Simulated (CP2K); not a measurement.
# A workflow on C2H4AlN (SMILES C=C=[N][AlH2])

Wanted: energy and gradient (GFN1-xTB), then energy and gradient, then energy and gradient, then energy and forces, then energy and gradient, then energy and forces of C2H4AlN. 

Program for the calculation: CP2K 2026.2.

1 further run of the same task is left out (set aside as unsound or not needed).

### 1 The structure to begin with

C2H4AlN has 8 atoms, charge 0, and is taken as a singlet. As SMILES, `C=C=[N][AlH2]`. One bond was lengthened or shortened from a relaxed shape.

Bond lengths: C1–C2 1.295 Å, C2–N3 1.091 Å, N3–Al4 1.774 Å, C1–H5 1.073 Å, C1–H6 1.073 Å, Al4–H7 1.540 Å, Al4–H8 1.540 Å. Angles: C1–C2–N3 179.8°, C2–N3–Al4 179.7°, C2–C1–H5 121.2°, C2–C1–H6 121.2°, N3–Al4–H7 120.7°, N3–Al4–H8 120.7°, H5–C1–H6 117.6°, H7–Al4–H8 118.7°.

### 2 Energy and gradient at GFN1-xTB (run 1)

File mol.inp:

```
&global
 project_name mol
 run_type ENERGY_FORCE
 print_level MEDIUM
&end global

&force_eval
 method QS
 &dft
  # Quickstep
  &qs
   method XTB
   eps_default 1.0E-10
   &xtb
    gfn_type TBLITE
    &tblite
     method GFN1
    &end tblite
    check_atomic_charges F
   &end xtb
  &end qs
  # no periodic images
  &poisson
   periodic NONE
   poisson_solver ANALYTIC
  &end poisson
  &scf
   scf_guess ATOMIC
   eps_scf 1.0E-06
   max_scf 150
   added_mos 8
   &diagonalization
    algorithm STANDARD
   &end diagonalization
   &mixing
    method DIRECT_P_MIXING
    alpha 0.4
   &end mixing
   &smear ON
    method FERMI_DIRAC
    electronic_temperature [K] 300
   &end smear
  &end scf
  # extra output
  &print
   &moments
    periodic F
    reference COM
    max_moment 1
   &end moments
   &mo ON
    energies T
    occupation_numbers T
    ndigits 6
    &each
     qs_scf 0
    &end each
    add_last NUMERIC
   &end mo
   &hirshfeld OFF
   &end hirshfeld
  &end print
 &end dft
 # atoms, cell and kinds
 &subsys
  # box in angstrom
  &cell
   abc 18 21.7 18.7
   periodic NONE
  &end cell
  &coord
   C     -0.192291     1.965957     0.405997
   C     -0.068641     0.702997     0.149817
   N      0.037810    -0.360140    -0.069350
   Al     0.205540    -2.088850    -0.432620
   H     -1.052231     2.518367     0.078627
   H      0.559589     2.496757     0.958067
   H      0.903220    -2.555900    -1.723210
   H     -0.345690    -3.151720     0.535260
  &end coord
  &topology
   &center_coordinates
   &end center_coordinates
  &end topology
 &end subsys
 &print
  &forces ON
  &end forces
 &end print
&end force_eval
```

The run is started by

```sh
$ OMP_NUM_THREADS=1 cp2k.psmp mol.inp > mol.out
```

The log of the run:

```text
CP2K| version string:                                       CP2K version 2026.2
[...]
 GLOBAL| Method name                                                        CP2K
[...]
 GLOBAL| Run type                                                   ENERGY_FORCE
[...]
                             - Atoms:                                          8
[...]
                             - Spherical basis functions:                     29
[...]
 Number of electrons:                                                         20
[...]
  *** SCF run converged in    11 steps ***
[...]
  Fermi energy:                                                -0.25928117172980
[...]
 TB_DIPOLE| Moment [Debye]          0.25369561      -2.60940738      -0.53908152
 TB_DIPOLE| Derivative [a.u.]       0.00000000       0.00000000       0.00000000
[...]
 ENERGY| Total FORCE_EVAL ( QS ) energy [hartree]            -10.777605414257549
 FORCES| Atomic forces [hartree/bohr]
 FORCES|   Atom     x               y               z               |f|
 FORCES|      1 -2.76834347E-03  2.82254131E-02  5.83989512E-03   2.89558638E-02
 FORCES|      2 -2.73805019E-02  2.74163994E-01  5.63204852E-02   2.81225149E-01
 FORCES|      3  2.92345186E-02 -2.92819964E-01 -6.01659704E-02   3.00363334E-01
 FORCES|      4  2.54683687E-03 -2.64373252E-02 -5.57149869E-03   2.71377991E-02
 FORCES|      5 -2.56159834E-03  2.35040120E-03 -7.64250348E-04   3.55952952E-03
 FORCES|      6  2.07663769E-03  2.33922754E-03  1.75951120E-03   3.58891199E-03
 FORCES|      7 -8.71407432E-04  5.93952042E-03  1.84109596E-03   6.27908338E-03
 FORCES|      8 -2.76142039E-04  6.23873227E-03  7.40731881E-04   6.28861817E-03
 FORCES| Sum     6.41305585E-17  2.94035629E-16 -7.58941521E-19
 FORCES| Total atomic force                                       3.00948925E-16
[...]
```

Run time: 0.26 s. Hardware: 1 thread of Arm Neoverse V1, shared host.

### 3 Energy and forces at GFN1-xTB (run 2)

File gas.inp:

```
&global
   project_name gas
   run_type ENERGY_FORCE
   print_level MEDIUM
&end global

&force_eval
   method QS
   &dft
      &qs
         method XTB
         eps_default 1.0E-10
         &xtb
            gfn_type TBLITE
            &tblite
               method GFN1
            &end tblite
            check_atomic_charges F
         &end xtb
      &end qs
      &poisson
         periodic NONE
         poisson_solver ANALYTIC
      &end poisson
      &scf
         scf_guess ATOMIC
         eps_scf 1.0E-06
         max_scf 150
         added_mos 8
         &diagonalization
            algorithm STANDARD
         &end diagonalization
         &mixing
            method DIRECT_P_MIXING
            alpha 0.4
         &end mixing
         &smear ON
            method FERMI_DIRAC
            electronic_temperature [K] 300
         &end smear
      &end scf
      &print
         &moments
            periodic F
            reference COM
            max_moment 1
         &end moments
         &mo ON
            energies T
            occupation_numbers T
            ndigits 6
            &each
               qs_scf 0
            &end each
            add_last NUMERIC
         &end mo
         &hirshfeld OFF
         &end hirshfeld
      &end print
   &end dft
   &subsys
      &cell
         abc 18 21.7 18.7
         periodic NONE
      &end cell
      &coord
         C     -0.198206     2.025026     0.418174
         C     -0.074556     0.762066     0.161994
         N      0.037810    -0.360140    -0.069350
         Al     0.205540    -2.088850    -0.432620
         H     -1.058146     2.577436     0.090804
         H      0.553674     2.555826     0.970244
         H      0.903220    -2.555900    -1.723210
         H     -0.345690    -3.151720     0.535260
      &end coord
      &topology
         &center_coordinates
         &end center_coordinates
      &end topology
   &end subsys
   &print
      &forces ON
      &end forces
   &end print
&end force_eval
```

The run is started by

```sh
$ OMP_NUM_THREADS=1 cp2k.psmp gas.inp > gas.out
```

The log of the run:

```text
CP2K| version string:                                       CP2K version 2026.2
[...]
 GLOBAL| Method name                                                        CP2K
[...]
 GLOBAL| Run type                                                   ENERGY_FORCE
[...]
                             - Atoms:                                          8
[...]
                             - Spherical basis functions:                     29
[...]
 Number of electrons:                                                         20
[...]
  *** SCF run converged in    12 steps ***
[...]
  Fermi energy:                                                -0.26560622347239
[...]
 TB_DIPOLE| Moment [Debye]          0.19659789      -2.02909815      -0.41977618
 TB_DIPOLE| Derivative [a.u.]       0.00000000       0.00000000       0.00000000
[...]
 ENERGY| Total FORCE_EVAL ( QS ) energy [hartree]            -10.802099541249284
 FORCES| Atomic forces [hartree/bohr]
 FORCES|   Atom     x               y               z               |f|
 FORCES|      1 -2.05977536E-03  2.09751605E-02  4.37234104E-03   2.15248089E-02
 FORCES|      2 -9.56186730E-03  9.60535853E-02  1.96132549E-02   9.85007631E-02
 FORCES|      3  1.09715011E-02 -1.10222067E-01 -2.25535805E-02   1.13039559E-01
 FORCES|      4  2.31651930E-03 -2.41339818E-02 -5.09269616E-03   2.47739963E-02
 FORCES|      5 -2.69502475E-03  2.48005385E-03 -8.13389550E-04   3.75172335E-03
 FORCES|      6  2.19341650E-03  2.46562191E-03  1.84740364E-03   3.78196610E-03
 FORCES|      7 -8.81826451E-04  6.04000772E-03  1.86649176E-03   6.38303240E-03
 FORCES|      8 -2.82943076E-04  6.34161949E-03  7.60174849E-04   6.39328244E-03
 FORCES| Sum    -1.84856470E-17 -2.50667542E-16 -6.57026517E-17
 FORCES| Total atomic force                                       2.59793715E-16
[...]
```

It took 0.26 s on 1 thread of Arm Neoverse V1, shared host.

### 4 Energy and gradient at GFN1-xTB (run 3)

File calc.inp:

```
&GLOBAL
   PROJECT_NAME calc
   RUN_TYPE ENERGY_FORCE
   PRINT_LEVEL MEDIUM
&END GLOBAL

&FORCE_EVAL
   METHOD QS
   &DFT
      &QS
         METHOD XTB
         EPS_DEFAULT 1.0E-10
         &XTB
            GFN_TYPE TBLITE
            &TBLITE
               METHOD GFN1
            &END TBLITE
            CHECK_ATOMIC_CHARGES F
         &END XTB
      &END QS
      &POISSON
         PERIODIC NONE
         POISSON_SOLVER ANALYTIC
      &END POISSON
      &SCF
         SCF_GUESS ATOMIC
         EPS_SCF 1.0E-06
         MAX_SCF 150
         ADDED_MOS 8
         &DIAGONALIZATION
            ALGORITHM STANDARD
         &END DIAGONALIZATION
         &MIXING
            METHOD DIRECT_P_MIXING
            ALPHA 0.4
         &END MIXING
         &SMEAR ON
            METHOD FERMI_DIRAC
            ELECTRONIC_TEMPERATURE [K] 300
         &END SMEAR
      &END SCF
      &PRINT
         &MOMENTS
            PERIODIC F
            REFERENCE COM
            MAX_MOMENT 1
         &END MOMENTS
         &MO ON
            ENERGIES T
            OCCUPATION_NUMBERS T
            NDIGITS 6
            &EACH
               QS_SCF 0
            &END EACH
            ADD_LAST NUMERIC
         &END MO
         &HIRSHFELD OFF
         &END HIRSHFELD
      &END PRINT
   &END DFT
   &SUBSYS
      &CELL
         ABC 18 21.8 18.7
         PERIODIC NONE
      &END CELL
      &COORD
         C     -0.204120     2.084094     0.430351
         C     -0.080470     0.821134     0.174171
         N      0.037810    -0.360140    -0.069350
         Al     0.205540    -2.088850    -0.432620
         H     -1.064060     2.636504     0.102981
         H      0.547760     2.614894     0.982421
         H      0.903220    -2.555900    -1.723210
         H     -0.345690    -3.151720     0.535260
      &END COORD
      &TOPOLOGY
         &CENTER_COORDINATES
         &END CENTER_COORDINATES
      &END TOPOLOGY
   &END SUBSYS
   &PRINT
      &FORCES ON
      &END FORCES
   &END PRINT
&END FORCE_EVAL
```

The run is started by

```sh
$ OMP_NUM_THREADS=1 cp2k.psmp -i calc.inp > calc.out 2>&1
```

The log of the run:

```text
CP2K| version string:                                       CP2K version 2026.2
[...]
 GLOBAL| Method name                                                        CP2K
[...]
 GLOBAL| Run type                                                   ENERGY_FORCE
[...]
                             - Atoms:                                          8
[...]
                             - Spherical basis functions:                     29
[...]
 Number of electrons:                                                         20
[...]
  *** SCF run converged in    11 steps ***
[...]
  Fermi energy:                                                -0.28197915505740
[...]
 TB_DIPOLE| Moment [Debye]          0.14261763      -1.48069520      -0.30697709
 TB_DIPOLE| Derivative [a.u.]       0.00000000       0.00000000       0.00000000
[...]
 ENERGY| Total FORCE_EVAL ( QS ) energy [hartree]            -10.808630022432524
 FORCES| Atomic forces [hartree/bohr]
 FORCES|   Atom     x               y               z               |f|
 FORCES|      1 -1.46428170E-03  1.48850328E-02  3.13950305E-03   1.52828270E-02
 FORCES|      2  2.29137535E-03 -2.24596896E-02 -4.81031137E-03   2.30830490E-02
 FORCES|      3 -1.22388424E-03  1.17389491E-02  2.56507739E-03   1.20780976E-02
 FORCES|      4  2.09912209E-03 -2.19598967E-02 -4.64138648E-03   2.25429777E-02
 FORCES|      5 -2.85179202E-03  2.63615129E-03 -8.67231517E-04   3.97920869E-03
 FORCES|      6  2.32724670E-03  2.61808108E-03  1.95241585E-03   4.01028096E-03
 FORCES|      7 -8.82964111E-04  6.12190629E-03  1.87426526E-03   6.46298944E-03
 FORCES|      8 -2.94822070E-04  6.41946571E-03  7.87667823E-04   6.47432472E-03
 FORCES| Sum     2.45571792E-17 -2.79290480E-16 -5.17164436E-17
 FORCES| Total atomic force                                       2.85097909E-16
[...]
```

Wall time 0.26 s (1 thread of Arm Neoverse V1, shared host).

(Part 1 of 2 ends here.)
